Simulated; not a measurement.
# NaAl6: from a guess to a relaxed structure, part 2 of 2

Aim: relax a trial structure of NaAl6 and see where it ends.

DFT PBE, scalar-relativistic, plane waves, PAW.

### Step 4. Full relaxation

The end of the coarse run is made exact in the group found at a tolerance of 0.06 Å and reduced to its primitive cell.

Input file input.yaml:

```yaml
crystal:
  lattice:
    - [-3.7950166265, 3.7950166265, 3.7950166265]
    - [3.7950166265, -3.7950166265, 3.7950166265]
    - [3.7950166265, 3.7950166265, -3.7950166265]
  atoms:
    - { symbol: Na, position: [0.0, 0.0, 0.0] }
    - { symbol: Al, position: [0.0, 0.3366918611, 0.3366918611] }
    - { symbol: Al, position: [0.0, 0.6633081389, 0.6633081389] }
    - { symbol: Al, position: [0.3366918611, 0.0, 0.3366918611] }
    - { symbol: Al, position: [0.6633081389, 0.0, 0.6633081389] }
    - { symbol: Al, position: [0.3366918611, 0.3366918611, 0.0] }
    - { symbol: Al, position: [0.6633081389, 0.6633081389, 0.0] }
basis:
  ecutwfc: 420
kpoints:
  mp_grid: { grid: [8, 8, 8] }
hamiltonian:
  xc: pbe
scf:
  occupations: { method: gaussian, width: 0.1 }
output:
  forces: true
  stress: true
  eigenvalues: true
relax:
  adjacent_minimum: "off"
  f_tol: 0.01
  max_steps: 80
  cell: { stress_tol: 0.05 }
```

Started as:

```console
$ dft run input.yaml --threads 1 --pin off --max-ram 2048MiB --backend cpu --events-out ev --progress --plain --runs-dir out
```

What it wrote:

```text
Warning: RAYON_NUM_THREADS=1 ignored (pool sized by the plan → 1); use --threads N
Engine: dft, aarch64-unknown-linux-gnu
Pseudopotentials: kind: paw
Pseudopotential: Na, paw, valence charge 9, recommended cutoff 420 eV (normal), Na.paw
Pseudopotential: Al, paw, valence charge 3, recommended cutoff 420 eV (normal), Al.paw
Functional definition: PBE
  parameter kappa = 0.804
  parameter beta = 0.06672455060314922
  exchange = pbe_x(kappa = kappa, mu = beta*pi^2/3)
  correlation = pbe_c(beta = beta)
Crystal: 7 atoms, lattice volume = 218.626 Å³
Basis set: ecut = 420 eV, 4213 PW (Γ), exchange–correlation on 90×90×90 points (8 copies of the dense FFT grid, shifted against one another)
Bands: 21, of which v1, the nominal top of the filled ones, is band 14 counted from 1 (13 counted from 0)
Symmetry: 48 space group operations
Space group: Im-3m (ITA 229), of the structure as read, at distance tolerance 6.0e-5 Å
k-points: 29 of 512
Non-local potential: Na, projectors of the file, l = 0: 3, l = 1: 2, l = 2: 1
Non-local potential: Al, projectors of the file, l = 0: 2, l = 1: 2, l = 2: 1
PAW form: soft (Blöchl's): semilocal exchange-correlation on the pseudo side does not see the compensation charge
PAW one-centre angular grid: Na, 110 points (default); XC on 64 Gauss nodes
PAW one-centre angular grid: Al, 110 points (default); XC on 64 Gauss nodes
Initial density: superposition of atomic densities (neutral atoms: chi_scale 0, normalization atom), corrected by the library's trained network
Initial wavefunctions: pseudopotential atomic-orbital guess
Functional: x = pbe(κ = 0.804, μ = 0.2195149727645171), c = pbe(β = 0.06672455060314922)
SCF iter   1: F=—  HF=-4702.410438 eV  |F-HF|=—  |Δ(HF+E_count)|=         —  Δρ=1.51e-3  dr2=6.25e-3  ethr=1.77e-3  ⟨swp⟩=6.6  Hψ=3385  notcnv=0
preconditioner: auto → Kerker (q_TF=auto, 1.925 Å⁻¹)  [metal: Δε(μ)=0.027 eV  Ē_g=4.684 eV  σ=0.100 eV  W_gap=0.15  n_scr=18 (ndim 8)  ℏωp=10.9 eV  f_vac=0.000  D(μ)=4.72/eV (n_scr^D=18)]
SCF iter   2: F=—  HF=-4702.412420 eV  |F-HF|=—  |Δ(HF+E_count)|=   1.98e-3  Δρ=9.34e-4  dr2=2.54e-3  ethr=2.32e-5  ⟨swp⟩=1.5  Hψ=903  notcnv=0
SCF iter   3: F=—  HF=-4702.413774 eV  |F-HF|=—  |Δ(HF+E_count)|=   1.35e-3  Δρ=1.69e-4  dr2=5.82e-5  ethr=9.42e-6  ⟨swp⟩=2.9  Hψ=970  notcnv=0
SCF iter   4: F=—  HF=-4702.413893 eV  |F-HF|=—  |Δ(HF+E_count)|=   1.19e-4  Δρ=8.08e-5  dr2=1.65e-5  ethr=2.16e-7  ⟨swp⟩=2.1  Hψ=738  notcnv=0
SCF iter   5: F=—  HF=-4702.413894 eV  |F-HF|=—  |Δ(HF+E_count)|=   1.08e-6  Δρ=2.34e-5  dr2=2.15e-6  ethr=6.10e-8  ⟨swp⟩=2.7  Hψ=921  notcnv=0
SCF iter   6: F=-4702.413895 eV  HF=-4702.413895 eV  |F-HF|=6.43e-8  |Δ(HF+E_count)|=   1.04e-6  Δρ=4.91e-6  dr2=6.47e-8  ethr=3.70e-10  ⟨swp⟩=7.7  Hψ=3511  notcnv=0
SCF 1 converged in 6 iterations: F = -4702.413895 eV  dr2 = 6.47e-8
relax step   1: F+E_penalty+E_count = -4702.41389539 eV  Δ(F+E_penalty+E_count) = +0.000e0 eV  max|allowed force component| = 1.163e-2 eV/Å  Δτ_max = 0.0000 Å  P = +0.403 GPa  Ω = 218.626 Å³  (6 SCF iters, dr2 threshold 1.00e-7 eV, accepted)
Crystal: 7 atoms, lattice volume = 221.311 Å³
Basis set: ecut = 420 eV, 4321 PW (Γ), exchange–correlation on 90×90×90 points (8 copies of the dense FFT grid, shifted against one another)
Initial density: handed on by an earlier stage of this run
Initial wavefunctions: those handed on with the density
iter 1 solved again at ethr=1.13e-6 eV; its pass at ethr=3.10e-3 eV (dr2=3.05e-4 eV) is discarded
SCF iter   1: F=—  HF=-4702.418385 eV  |F-HF|=—  |Δ(HF+E_count)|=         —  Δρ=3.05e-4  dr2=3.26e-4  ethr=1.13e-6  ⟨swp⟩=2.1  Hψ=3949  notcnv=0
preconditioner: auto → Kerker (q_TF=auto, 1.921 Å⁻¹)  [metal: Δε(μ)=0.028 eV  Ē_g=4.658 eV  σ=0.100 eV  W_gap=0.15  n_scr=18 (ndim 8)  ℏωp=10.9 eV  f_vac=0.000  D(μ)=4.73/eV (n_scr^D=18)]
SCF iter   2: F=—  HF=-4702.418412 eV  |F-HF|=—  |Δ(HF+E_count)|=   2.66e-5  Δρ=1.86e-4  dr2=1.35e-4  ethr=1.13e-6  ⟨swp⟩=1.0  Hψ=609  notcnv=0
SCF iter   3: F=—  HF=-4702.418381 eV  |F-HF|=—  |Δ(HF+E_count)|=   3.14e-5  Δρ=3.06e-5  dr2=4.54e-6  ethr=5.00e-7  ⟨swp⟩=2.1  Hψ=868  notcnv=0
SCF iter   4: F=—  HF=-4702.418380 eV  |F-HF|=—  |Δ(HF+E_count)|=   3.19e-7  Δρ=1.44e-5  dr2=5.14e-7  ethr=1.68e-8  ⟨swp⟩=2.0  Hψ=951  notcnv=0
SCF iter   5: F=-4702.418380 eV  HF=-4702.418380 eV  |F-HF|=1.20e-8  |Δ(HF+E_count)|=   9.68e-8  Δρ=3.14e-6  dr2=2.87e-8  ethr=1.50e-9  ⟨swp⟩=5.5  Hψ=2381  notcnv=0
SCF 2 converged in 5 iterations: F = -4702.418380 eV  dr2 = 2.87e-8
relax step   2: F+E_penalty+E_count = -4702.41838034 eV  Δ(F+E_penalty+E_count) = -4.485e-3 eV  max|allowed force component| = 1.008e-2 eV/Å  Δτ_max = 0.0004 Å  P = +0.173 GPa  Ω = 221.311 Å³  energy of the carried Pulay correction = -3.176e-4 eV  (5 SCF iters, dr2 threshold 4.05e-7 eV, accepted)
Crystal: 7 atoms, lattice volume = 223.700 Å³
iter 1 solved again at ethr=1.13e-6 eV; its pass at ethr=3.10e-3 eV (dr2=3.04e-4 eV) is discarded
SCF iter   1: F=—  HF=-4702.419335 eV  |F-HF|=—  |Δ(HF+E_count)|=         —  Δρ=2.51e-4  dr2=3.18e-4  ethr=1.13e-6  ⟨swp⟩=2.1  Hψ=3983  notcnv=0
preconditioner: auto → Kerker (q_TF=auto, 1.918 Å⁻¹)  [metal: Δε(μ)=0.032 eV  Ē_g=4.636 eV  σ=0.100 eV  W_gap=0.18  n_scr=18 (ndim 8)  ℏωp=10.8 eV  f_vac=0.000  D(μ)=4.77/eV (n_scr^D=18)]
SCF iter   2: F=—  HF=-4702.419293 eV  |F-HF|=—  |Δ(HF+E_count)|=   4.21e-5  Δρ=1.58e-4  dr2=1.40e-4  ethr=1.13e-6  ⟨swp⟩=1.0  Hψ=609  notcnv=0
SCF iter   3: F=—  HF=-4702.419264 eV  |F-HF|=—  |Δ(HF+E_count)|=   2.90e-5  Δρ=2.88e-5  dr2=3.08e-6  ethr=5.17e-7  ⟨swp⟩=2.5  Hψ=840  notcnv=0
SCF iter   4: F=—  HF=-4702.419355 eV  |F-HF|=—  |Δ(HF+E_count)|=   9.12e-5  Δρ=1.36e-5  dr2=3.61e-7  ethr=1.14e-8  ⟨swp⟩=2.0  Hψ=980  notcnv=0
SCF iter   5: F=-4702.419355 eV  HF=-4702.419355 eV  |F-HF|=4.11e-9  |Δ(HF+E_count)|=   1.65e-7  Δρ=2.02e-6  dr2=1.26e-8  ethr=2.76e-10  ⟨swp⟩=6.0  Hψ=2588  notcnv=0
SCF 3 converged in 5 iterations: F = -4702.419355 eV  dr2 = 1.26e-8
relax step   3: F+E_penalty+E_count = -4702.41935523 eV  Δ(F+E_penalty+E_count) = -9.749e-4 eV  max|allowed force component| = 1.847e-2 eV/Å  Δτ_max = 0.0033 Å  P = +0.009 GPa  Ω = 223.700 Å³  energy of the carried Pulay correction = -5.970e-4 eV  (5 SCF iters, dr2 threshold 7.46e-8 eV, accepted)
Crystal: 7 atoms, lattice volume = 223.735 Å³
iter 1 solved again at ethr=6.05e-8 eV; its pass at ethr=3.10e-3 eV (dr2=1.63e-5 eV) is discarded
SCF iter   1: F=—  HF=-4702.419331 eV  |F-HF|=—  |Δ(HF+E_count)|=         —  Δρ=6.11e-5  dr2=1.96e-5  ethr=6.05e-8  ⟨swp⟩=2.4  Hψ=3789  notcnv=0
preconditioner: auto → Kerker (q_TF=auto, 1.918 Å⁻¹)  [metal: Δε(μ)=0.032 eV  Ē_g=4.636 eV  σ=0.100 eV  W_gap=0.18  n_scr=18 (ndim 8)  ℏωp=10.8 eV  f_vac=0.000  D(μ)=4.80/eV (n_scr^D=18)]
SCF iter   2: F=—  HF=-4702.419407 eV  |F-HF|=—  |Δ(HF+E_count)|=   7.62e-5  Δρ=3.41e-5  dr2=6.09e-6  ethr=6.05e-8  ⟨swp⟩=1.0  Hψ=609  notcnv=0
SCF iter   3: F=—  HF=-4702.419405 eV  |F-HF|=—  |Δ(HF+E_count)|=   1.53e-6  Δρ=4.43e-6  dr2=1.12e-7  ethr=2.26e-8  ⟨swp⟩=2.2  Hψ=786  notcnv=0
SCF iter   4: F=-4702.419405 eV  HF=-4702.419405 eV  |F-HF|=8.28e-11  |Δ(HF+E_count)|=   2.53e-8  Δρ=1.30e-6  dr2=4.29e-9  ethr=7.90e-11  ⟨swp⟩=4.9  Hψ=2018  notcnv=0
SCF 4 converged in 4 iterations: F = -4702.419405 eV  dr2 = 4.29e-9
relax step   4: F+E_penalty+E_count = -4702.41940521 eV  Δ(F+E_penalty+E_count) = -4.997e-5 eV  max|allowed force component| = 7.444e-3 eV/Å  Δτ_max = 0.0016 Å  P = -0.010 GPa  Ω = 223.735 Å³  energy of the carried Pulay correction = -6.010e-4 eV  (4 SCF iters, dr2 threshold 2.13e-8 eV, accepted)
Initial wavefunctions: pseudopotential atomic-orbital guess (no wavefunctions were taken with the density)
iter 1 solved again at ethr=1.09e-7 eV; its pass at ethr=3.10e-3 eV (dr2=2.95e-5 eV) is discarded
SCF iter   1: F=—  HF=-4702.419224 eV  |F-HF|=—  |Δ(HF+E_count)|=         —  Δρ=1.34e-4  dr2=8.86e-7  ethr=1.09e-7  ⟨swp⟩=3.5  Hψ=5050  notcnv=0
preconditioner: auto → Kerker (q_TF=auto, 1.918 Å⁻¹)  [metal: Δε(μ)=0.032 eV  Ē_g=4.636 eV  σ=0.100 eV  W_gap=0.18  n_scr=18 (ndim 8)  ℏωp=10.8 eV  f_vac=0.000  D(μ)=4.79/eV (n_scr^D=18)]
SCF iter   2: F=—  HF=-4702.419867 eV  |F-HF|=—  |Δ(HF+E_count)|=   6.43e-4  Δρ=6.74e-5  dr2=2.18e-7  ethr=3.28e-9  ⟨swp⟩=2.1  Hψ=908  notcnv=0
SCF iter   3: F=—  HF=-4702.420063 eV  |F-HF|=—  |Δ(HF+E_count)|=   1.96e-4  Δρ=3.18e-6  dr2=5.28e-9  ethr=8.06e-10  ⟨swp⟩=2.0  Hψ=972  notcnv=0
SCF iter   4: F=—  HF=-4702.420063 eV  |F-HF|=—  |Δ(HF+E_count)|=   3.97e-7  Δρ=5.32e-7  dr2=1.42e-9  ethr=1.95e-11  ⟨swp⟩=2.1  Hψ=994  notcnv=0
SCF iter   5: F=-4702.420063 eV  HF=-4702.420063 eV  |F-HF|=7.73e-11  |Δ(HF+E_count)|=   4.31e-9  Δρ=1.28e-7  dr2=5.09e-11  ethr=1.00e-12  ⟨swp⟩=4.4  Hψ=2623  notcnv=0
SCF 5 converged in 5 iterations: F = -4702.420063 eV  dr2 = 5.09e-11
relax step   5: F+E_penalty+E_count = -4702.42006298 eV  Δ(F+E_penalty+E_count) = -6.578e-4 eV  max|allowed force component| = 7.408e-3 eV/Å  Δτ_max = 0.0000 Å  P = -0.007 GPa  Ω = 223.735 Å³  stress off target by 7.15e-3 GPa  SCF on the basis re-selected at this cell (its energy is not comparable with the rows above)  (5 SCF iters)
basis re-selected at this cell: Δ(F+E_penalty+E_count) = -6.578e-4 eV, ΔP = +0.003 GPa vs the last step (what re-selecting the basis moved, of the pressure what is left beyond the Pulay correction that the steps carried, after the strain that the cell walked since its last selection, with what the two solves' SCF thresholds leave and, on support functions, any second-order correction that the steps lacked; it is no measure of the basis error at this ecutwfc). This SCF's stress stands 7.15e-3 GPa from its target on what of the cell is left free (relax.cell.stress_tol is 5.00e-2 GPa) and its largest allowed force component is 7.41e-3 eV/Å (relax.f_tol is 1.00e-2 eV/Å): within both
SCF converged after 5 iterations
Free energy (F): -4702.420063 eV
Harris-Foulkes:  -4702.420063 eV  (|F-HF|=7.73e-11)
Internal energy: -4702.396094 eV  (E = F + TS)
E sigma→0 (E₀):  -4702.408079 eV
Entropy (-TS):   -0.023969 eV (-3.424 meV/atom)
Fermi energy:    2.187532 eV
--- Per-component energies (eV) ---
  E_band       = -245.901666
  E_kinetic    = 228.911041
  E_local      = -1841.150301  (includes V_loc(G=0)·N_el)
  E_nonlocal   = 184.673447
  E_hartree    = 721.523214
  E_xc         = -260.710987
  E_vxc        = -201.321804  (∫ρ·V_xc dr)
  E_paw        = -3065.919751  (= ΣΔE_a)
  E_vpaw       = -60.060432  (= ΣTr[D̂ρ^β])
  E_aug_tail   = -0.000042  (compensation charges beyond the density's cutoff)
  E_ewald      = -669.722714
  E_smearing   = -0.023969  (= −TS)
  E_closure    = 0.000000  (closes the sum)
  Σ components = -4702.420063   (vs F -4702.420063, Δ=0.00e0)
--- Forces (eV/Å), atoms counted from 1 ---
  atom   1  Na    -0.00000000     0.00000000     0.00000000
  atom   2  Al     0.00740753    -0.00000000    -0.00000000
  atom   3  Al    -0.00740753    -0.00000000    -0.00000000
  atom   4  Al    -0.00000000     0.00740753    -0.00000000
  atom   5  Al     0.00000000    -0.00740753    -0.00000000
  atom   6  Al    -0.00000000     0.00000000     0.00740753
  atom   7  Al    -0.00000000    -0.00000000    -0.00740753
  max |Σ_I F_I| component: 1.39e-17 eV/Å
--- Stress (GPa, compression-positive) ---
       -0.007152       0.000000       0.000000
        0.000000      -0.007152       0.000000
       -0.000000      -0.000000      -0.007152
  P = ⅓ Tr σ = -0.0072 GPa (-0.072 kbar)
--- Band table (eV; the first three rows and the last of 29) ---
  k-point 0: bands = ["-49.8673", "-21.8403", "-21.8403", "-21.8403", "-4.8486", "-2.2364", "-2.2364", "-0.5995", "-0.5995", "-0.5995", "-0.0012", "1.5247", "1.5247", "1.5247", "2.2405", "2.2405", "2.2405", "4.2811", "4.2811", "4.7788", "4.7788"]
  k-point 1: bands = ["-49.8673", "-21.8403", "-21.8403", "-21.8403", "-4.7782", "-2.3536", "-2.3200", "-1.0095", "-0.6546", "-0.4314", "0.4235", "1.2671", "1.4151", "1.6439", "2.4226", "2.6385", "2.7528", "3.6193", "3.9100", "4.7820", "4.8281"]
  k-point 2: bands = ["-49.8673", "-21.8403", "-21.8403", "-21.8403", "-4.5689", "-2.7134", "-2.4829", "-1.4494", "-0.7728", "-0.0220", "0.8730", "0.9435", "1.5994", "1.9947", "2.7855", "2.9093", "3.2685", "3.3808", "3.7700", "4.6852", "4.9614"]
  k-point 28: bands = ["-49.8673", "-21.8403", "-21.8403", "-21.8403", "-3.3638", "-3.2821", "-3.2821", "-1.4357", "-1.4357", "-1.4357", "0.5389", "2.3977", "2.3977", "2.3977", "3.4646", "3.4646", "3.4646", "4.4925", "4.4925", "5.6430", "5.6430"]
--- Relaxed structure (4 steps of the walk, 4 accepted, 1 SCFs on fresh bases) ---
  F+E_penalty+E_count = -4702.42006298 eV   max|allowed force component| = 7.408e-3 eV/Å   (the final SCF, on the basis selected at the relaxed cell)
  cell:  # Å, volume = 223.7348 Å³
    - [-3.8243517496493893, 3.8243517496493893, 3.8243517496493893]
    - [3.8243517496493893, -3.8243517496493893, 3.8243517496493893]
    - [3.8243517496493893, 3.8243517496493893, -3.8243517496493893]
  atoms:
    - { symbol: Na, position: [2.754877696779728e-20, 5.1016253644075825e-21, 8.162600583051654e-21] }
    - { symbol: Al, position: [2.7548776967797444e-20, 0.33696634024103267, 0.33696634024103267] }
    - { symbol: Al, position: [2.754877696779744e-20, 0.6630336597589671, 0.6630336597589671] }
    - { symbol: Al, position: [0.33696634024103267, 5.101625364406665e-21, 0.33696634024103267] }
    - { symbol: Al, position: [0.6630336597589671, 5.101625364406743e-21, 0.6630336597589671] }
    - { symbol: Al, position: [0.33696634024103267, 0.33696634024103267, 8.162600583050976e-21] }
    - { symbol: Al, position: [0.6630336597589671, 0.6630336597589671, 8.162600583050924e-21] }
```

Run time: 36 s. Hardware: 1 thread of Arm Neoverse V1, shared host; peak memory 0.46 GiB.

Step by step:

```csv
step,energy from step 1 (eV/cell),largest force component (eV/Å),pressure (GPa),volume (Å³)
1,0.0000,0.0116,0.40,218.63
2,-0.0045,0.0101,0.17,221.31
3,-0.0055,0.0185,0.01,223.70
4,-0.0055,0.0074,-0.01,223.73
5,-0.0062,0.0074,-0.01,223.73
```

Step 1 is the start. Step 5 repeats the geometry before it on a plane-wave basis chosen anew for that cell, so its energy need not be comparable with the rows above.

Lengths and angles in the start's conventional setting:

|  | before | after | change |
| --- | --- | --- | --- |
| a (Å) | 7.590 | 7.649 | +0.8 % |
| b (Å) | 7.590 | 7.649 | +0.8 % |
| c (Å) | 7.590 | 7.649 | +0.8 % |
| volume (Å³/atom) | 31.23 | 31.96 | +2.3 % |
| shortest distance (Å) | 2.479 | 2.494 | +0.6 % |
| space group (0.01 Å) | Im-3m | Im-3m | same |

Forces and stress were held to the start's 48 operations: a distortion of lower symmetry was not tested.

### Step 5. Variant: ecutwfc 500 eV

input.yaml, as its differences from that of step 4:

```diff
@@ -14,3 +14,3 @@
 basis:
-  ecutwfc: 420
+  ecutwfc: "500 eV"
 kpoints:
@@ -23,4 +23,4 @@
   forces: true
+  eigenvalues: true
   stress: true
-  eigenvalues: true
 relax:
```

Started as:

```console
$ dft run input.yaml --threads 1 --pin off --max-ram 2048MiB --backend cpu --events-out ev --progress --plain --runs-dir out
```

What it wrote (excerpt; [...] marks lines left out):

```text
Warning: RAYON_NUM_THREADS=1 ignored (pool sized by the plan → 1); use --threads N
[...]
[... 4 set-up lines as earlier in the session ...]
[...]
Crystal: 7 atoms, lattice volume = 218.626 Å³
Basis set: ecut = 500 eV, 5473 PW (Γ), exchange–correlation on 96×96×96 points (8 copies of the dense FFT grid, shifted against one another)
Bands: 21, of which v1, the nominal top of the filled ones, is band 14 counted from 1 (13 counted from 0)
[... 2 set-up lines as earlier in the session ...]
k-points: 29 of 512
[...]
SCF iter   1: F=—  HF=-4702.412489 eV  |F-HF|=—  |Δ(HF+E_count)|=         —  Δρ=1.53e-3  dr2=6.25e-3  ethr=1.77e-3  ⟨swp⟩=6.6  Hψ=3419  notcnv=0
[...]
  F+E_penalty+E_count = -4702.42217210 eV   max|allowed force component| = 7.732e-3 eV/Å   (the final SCF, on the basis selected at the relaxed cell)
  cell:  # Å, volume = 223.7527 Å³
    - [-3.824454127031529, 3.824454127031529, 3.824454127031529]
    - [3.824454127031529, -3.824454127031529, 3.824454127031529]
    - [3.824454127031529, 3.824454127031529, -3.824454127031529]
  atoms:
    - { symbol: Na, position: [-3.979267784237378e-20, -7.346340524745879e-20, -9.182925655931964e-21] }
    - { symbol: Al, position: [-3.9792677842373544e-20, 0.336964302909362, 0.336964302909362] }
    - { symbol: Al, position: [-3.9792677842373375e-20, 0.6630356970906377, 0.6630356970906377] }
    - { symbol: Al, position: [0.336964302909362, -7.346340524745937e-20, 0.336964302909362] }
    - { symbol: Al, position: [0.6630356970906377, -7.346340524745951e-20, 0.6630356970906377] }
    - { symbol: Al, position: [0.336964302909362, 0.336964302909362, -9.182925655932713e-21] }
    - { symbol: Al, position: [0.6630356970906377, 0.6630356970906377, -9.182925655932608e-21] }
```

It took 46 s on 1 thread of Arm Neoverse V1, shared host; peak memory 0.52 GiB.

```
    run     ending  energy change  pressure (GPa)  gap (eV)  force (eV/Å)  cycles  time
 step 4  converged              0             0.0      0.00          0.01       -  36 s
variant  converged  -0.3 meV/atom             0.0      0.00          0.01       -  46 s
```

Changing the cutoff hardly moves the energy: -0.3 meV/atom.

### Step 6. Results

What follows sums up all 2 parts. Changes of volume or cell count from the first structure of part 1.

| quantity | value |
| --- | --- |
| symmetry at the end (tolerance 0.05 Å) | space group Im-3m (No. 229) |
| conventional cell | a = 7.649 Å, b = 7.649 Å, c = 7.649 Å, α = 90.00°, β = 90.00°, γ = 90.00° |
| volume | 31.96 Å³/atom |
| energy over the elements | +1.29 eV/atom |
| gap on the mesh | none (metal) |

**Reading.** The space group Im-3m (No. 229) is kept, and the volume per atom grows by 76.0 % from the first guess. With a positive formation energy it can't be a ground state. No finished test with a distortion of lower symmetry is shown, so the end may be a saddle point.
